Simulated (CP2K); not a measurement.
# C2HF3Ti (SMILES C#[C][Ti]([F])([F])[F]): IPEA1-xTB

Aim: the vertical ionisation energy of C2HF3Ti at IPEA1-xTB, from 2 runs. 

Program for the calculation: CP2K 2026.2.

2 further runs of the same task are left out: 1 that didn't finish, 1 set aside as unsound or not needed.

## (1) The molecule

C2HF3Ti has 7 atoms, charge 0, and is taken as a singlet. SMILES: `C#[C][Ti]([F])([F])[F]`. The shape comes from GFN2-xTB, which is rough for such elements, and wasn't checked as a minimum.

Bond lengths: C1–C2 1.209 Å, C2–Ti3 1.998 Å, Ti3–F4 1.708 Å, Ti3–F5 1.708 Å, Ti3–F6 1.709 Å, C1–H7 1.057 Å. Angles: C1–C2–Ti3 179.7°, C2–Ti3–F4 106.6°, C2–Ti3–F5 106.5°, C2–Ti3–F6 106.6°, F4–Ti3–F5 112.2°, F4–Ti3–F6 112.2°, F5–Ti3–F6 112.2°, C2–C1–H7 179.9°.

## (2) Energy and gradient at IPEA1-xTB

molecule.xyz

```xyz
7

C      0.019350    -1.509310     1.406190
C      0.005680    -0.622370     0.584610
Ti    -0.011440     0.837330    -0.780110
F     -1.236660     0.441440    -1.902340
F      1.540270     0.851380    -1.494720
F     -0.348290     2.285920     0.060870
H      0.031090    -2.284400     2.125490
```

job.inp

```
&FORCE_EVAL
    METHOD QUICKSTEP
    &DFT
        &QS
            METHOD XTB
            EPS_DEFAULT 1.0E-10
            &XTB
                GFN_TYPE TBLITE
                &TBLITE
                    METHOD IPEA1
                &END TBLITE
                CHECK_ATOMIC_CHARGES F
            &END XTB
        &END QS
        &POISSON
            PERIODIC NONE
            POISSON_SOLVER ANALYTIC
        &END POISSON
        &SCF
            SCF_GUESS ATOMIC
            EPS_SCF 1.0E-07
            MAX_SCF 150
            ADDED_MOS 4
            &DIAGONALIZATION
                ALGORITHM STANDARD
            &END DIAGONALIZATION
            &MIXING
                METHOD DIRECT_P_MIXING
                ALPHA 0.4
            &END MIXING
            &SMEAR ON
                METHOD FERMI_DIRAC
                ELECTRONIC_TEMPERATURE [K] 300
            &END SMEAR
        &END SCF
        &PRINT
            &MOMENTS
                PERIODIC F
                REFERENCE COM
                MAX_MOMENT 1
            &END MOMENTS
            &MO ON
                ENERGIES T
                OCCUPATION_NUMBERS T
                NDIGITS 6
                &EACH
                    QS_SCF 0
                &END EACH
                ADD_LAST NUMERIC
            &END MO
            &HIRSHFELD OFF
            &END HIRSHFELD
        &END PRINT
    &END DFT
    &SUBSYS
        &CELL
            ABC 18.8 20.6 20
            PERIODIC NONE
        &END CELL
        &TOPOLOGY
            COORD_FILE_NAME molecule.xyz
            COORD_FILE_FORMAT XYZ
            &CENTER_COORDINATES
            &END CENTER_COORDINATES
        &END TOPOLOGY
    &END SUBSYS
    &PRINT
        &FORCES ON
        &END FORCES
    &END PRINT
&END FORCE_EVAL

&GLOBAL
    PROJECT_NAME job
    RUN_TYPE ENERGY_FORCE
    PRINT_LEVEL MEDIUM
&END GLOBAL
```

On the command line:

```console
$ OMP_NUM_THREADS=1 cp2k.psmp job.inp > job.out
```

What it wrote:

```text
CP2K| version string:                                       CP2K version 2026.2
 CP2K| Input file name                                                   job.inp

 GLOBAL| Basis set file name                                           BASIS_SET
 GLOBAL| Potential file name                                           POTENTIAL
 GLOBAL| Coordinate file name                                       molecule.xyz
 GLOBAL| Method name                                                        CP2K
 GLOBAL| Project name                                                        job
 GLOBAL| Run type                                                   ENERGY_FORCE
 GLOBAL| FFT library                                                       FFTW3
 GLOBAL| Diagonalization library                                       ScaLAPACK
 GLOBAL| Global print level                                               MEDIUM
 GLOBAL| Total number of message passing processes                             1
 GLOBAL| Number of threads for this process                                    1
 GLOBAL| CPU model name                                 Intel(R) Xeon(R) 6975P-C

 CELL| Volume [angstrom^3]:                                          7745.600000
 CELL| Vector a [angstrom]:      18.800     0.000     0.000   |a| =    18.800000
 CELL| Vector b [angstrom]:       0.000    20.600     0.000   |b| =    20.600000
 CELL| Vector c [angstrom]:       0.000     0.000    20.000   |c| =    20.000000
 CELL| Angle (b,c), alpha [degree]:                                    90.000000
 CELL| Angle (a,c), beta  [degree]:                                    90.000000
 CELL| Angle (a,b), gamma [degree]:                                    90.000000
 CELL| Numerically orthorhombic:                                             YES
 CELL| Periodicity                                                          NONE

 GENERATE|  Preliminary Number of Bonds generated:                             0
 GENERATE|  Achieved consistency in connectivity generation.

                  #####   #####        #     #   #     #       #
                 #     # #     #      #    ##### #     #   # #####  ####
                 #     # #           #       #   ###   #       #   #    #
                 #     #  #####     #        #   #  #  #   #   #   ######
                 #   # #       #   #         #   #   # #   #   #   #
                 #    #  #     #  #          #   #  #  # # #   #    #   #
                  #### #  #####  #           #   ###   ##  #   #     ###

                                   IPEA1-xTB
                                 Version 0.0

 xTB| Parameter file                                             xTB1_parameters
 xTB| Basis expansion STO-NG                                                   6
 xTB| Basis expansion STO-NG for Hydrogen                                      4
 xTB| Repulsive pair potential accuracy                               0.1000E-09
 xTB| Repulsive enhancement factor                                      0.000000
 xTB| Halogen interaction potential                                            T
 xTB| Halogen interaction potential cutoff radius                         20.000
 xTB| Nonbonded interactions                                                   F
 xTB| vdW potential type:                                              DFTD3(BJ)
 xTB| D3 Dispersion: Parameter                                         dftd3.dat
 xTB| Huckel constants ks kp kd                        1.850     2.250     2.000
 xTB| Huckel constants ksp k2sh                                  2.080     2.850
 xTB| Mataga-Nishimoto exponent                                            2.000
 xTB| Repulsion potential exponent                                         1.500
 xTB| Coordination number scaling kcn(s) kcn(p) kc     0.006    -0.003    -0.005
 xTB| Electronegativity scaling                                           -0.007
 xTB| Halogen potential scaling kxr kx2                          1.300     0.440
 xTB| SCC mixer:                                                       AUTO
 xTB| tblite accuracy:                                                 1.000E+00
 xTB| tblite SCC mixer damping:                                            0.400
 xTB| tblite SCC mixer iterations:                                           250
 xTB| tblite SCC mixer memory:                                               250
 xTB| tblite SCC mixer solver:                                         GVD
 xTB| tblite SCC mixer omega0:                                         1.000E-02
 xTB| tblite SCC mixer min weight:                                     1.000E+00
 xTB| tblite SCC mixer max weight:                                     1.000E+05
 xTB| tblite SCC mixer weight factor:                                  1.000E-02

 ATOMIC KIND INFORMATION

  1. Atomic kind: C                                     Number of atoms:       2

     Orbital Basis Set                                                 C _STO-9G

       Number of orbital shell sets:                                           3
       Number of orbital shells:                                               3
       Number of primitive Cartesian functions:                               21
       Number of Cartesian basis functions:                                    5
       Number of spherical basis functions:                                    5
       Norm type:                                                              3

     AE Potential information for                                         Carbon
       Gaussian exponent of the core charge distribution:               3.373250
       Electronic configuration (s p d ...):                       2   2   0   0

[... 118 lines left out ...]
  Step     Update method      Time    Convergence         Total energy    Change
[... 33 lines left out ...]
  *** SCF run converged in    31 steps ***

  Core Hamiltonian energy:                                    -23.20231372057793
  Repulsive potential energy:                                   0.19992619034123
  Electrostatic energy:                                         0.18073140614724
  Self-consistent dispersion energy:                            0.00000000000000
  Non-self consistent dispersion energy:                       -0.00198386253198
  Correction for halogen bonding:                               0.00000000000000
  Electronic entropic energy:                                  -0.00000000000000
  Fermi energy:                                                -0.35080117697094

  Total energy:                                               -22.82363998662145
  Total energy (extrapolated to T->0):                        -22.82363998662145

 MULLIKEN POPULATION ANALYSIS

  # Atom   Element   Kind        Atomic population                    Net charge
       1     C          1                 4.052001                     -0.052001
       2     C          1                 4.130709                     -0.130709
       3     Ti         2                 2.796169                      1.203831
       4     F          3                 7.368393                     -0.368393
       5     F          3                 7.368397                     -0.368397
       6     F          3                 7.368449                     -0.368449
       7     H          4                 0.915881                      0.084119
 # Total charge                          34.000000                      0.000000

 TB_DIPOLE| Dipole type                                             non-periodic
 TB_DIPOLE| Ref. Point [Bohr]      17.46106916      20.62902738      17.60007140
 TB_DIPOLE| Moment [a.u.]           0.00674187      -0.64786797       0.60314344
 TB_DIPOLE| Moment [Debye]          0.01713613      -1.64671596       1.53303757
 TB_DIPOLE| Derivative [a.u.]       0.00000000       0.00000000       0.00000000

 MO| EIGENVALUES AND OCCUPATION NUMBERS
 MO|
 MO|  Index      Eigenvalue [a.u.]        Eigenvalue [eV]             Occupation
 MO|      1              -0.945004             -25.714869               2.000000
 MO|      2              -0.930905             -25.331208               2.000000
 MO|      3              -0.930866             -25.330153               2.000000
[... 32 lines of this table left out ...]
 MO|     36              40.505687            1102.215803               0.000000
 MO| Sum:                                                              34.000000
 MO| E(Fermi):           -0.350801 a.u.         -9.545785 eV
 MO| Band gap:            0.138933 a.u.          3.780567 eV

 ENERGY| Total FORCE_EVAL ( QS ) energy [hartree]            -22.823639986621448

 FORCES| Atomic forces [hartree/bohr]
 FORCES|   Atom     x               y               z               |f|
 FORCES|      1  3.75463393E-05 -2.33096430E-03  2.18877919E-03   3.19774274E-03
 FORCES|      2 -2.65242600E-04  2.11865009E-02 -1.98673531E-02   2.90456519E-02
 FORCES|      3  1.38858439E-04 -1.75647490E-03  1.87514064E-03   2.57306008E-03
[... 4 lines of this table left out ...]
 FORCES| Sum    -6.92601900E-17  2.67147415E-16  3.03576608E-17
 FORCES| Total atomic force                                       2.77644202E-16

 MEMORY| Estimated peak process memory [MiB]                                 193

 -------------------------------------------------------------------------------
 ----                             MULTIGRID INFO                            ----
 -------------------------------------------------------------------------------
 total grid count     :          4830              cutoff [a.u.]            1.00

 -------------------------------------------------------------------------------
 -                                                                             -
 -                                T I M I N G                                  -
 -                                                                             -
 -------------------------------------------------------------------------------
 SUBROUTINE                       CALLS  ASD         SELF TIME        TOTAL TIME
                                MAXIMUM       AVERAGE  MAXIMUM  AVERAGE  MAXIMUM
 CP2K                                 1  1.0    0.005    0.005    0.089    0.089
 qs_forces                            1  2.0    0.000    0.000    0.074    0.074
 qs_energies                          1  3.0    0.000    0.000    0.068    0.068
 scf_env_do_scf                       1  4.0    0.000    0.000    0.063    0.063
 scf_env_do_scf_inner_loop           31  5.0    0.003    0.003    0.063    0.063
 qs_scf_new_mos                      31  6.0    0.000    0.000    0.054    0.054
 cp_dbcsr_plus_fm_fm_t               33  7.9    0.000    0.000    0.028    0.028
 calculate_dm_sparse                 32  7.0    0.000    0.000    0.028    0.028
 dbcsr_multiply_generic              33  8.9    0.001    0.001    0.022    0.022
 make_m2s                            66  9.9    0.001    0.001    0.014    0.014
 eigensolver                         32  7.0    0.001    0.001    0.011    0.011
 copy_dbcsr_to_fm                    63  7.4    0.001    0.001    0.011    0.011
 dbcsr_complete_redistribute        129  9.2    0.005    0.005    0.010    0.010
 make_images                         66 10.9    0.001    0.001    0.009    0.009
 qs_diis_b_step                      30  7.0    0.000    0.000    0.009    0.009
 -------------------------------------------------------------------------------

 -------------------------------------------------------------------------------
```

Wall time 1.1 s (1 thread of Intel Xeon 6975P-C (Granite Rapids), shared host); peak memory 0.19 GiB.

(Part 1 of 2 ends here.)
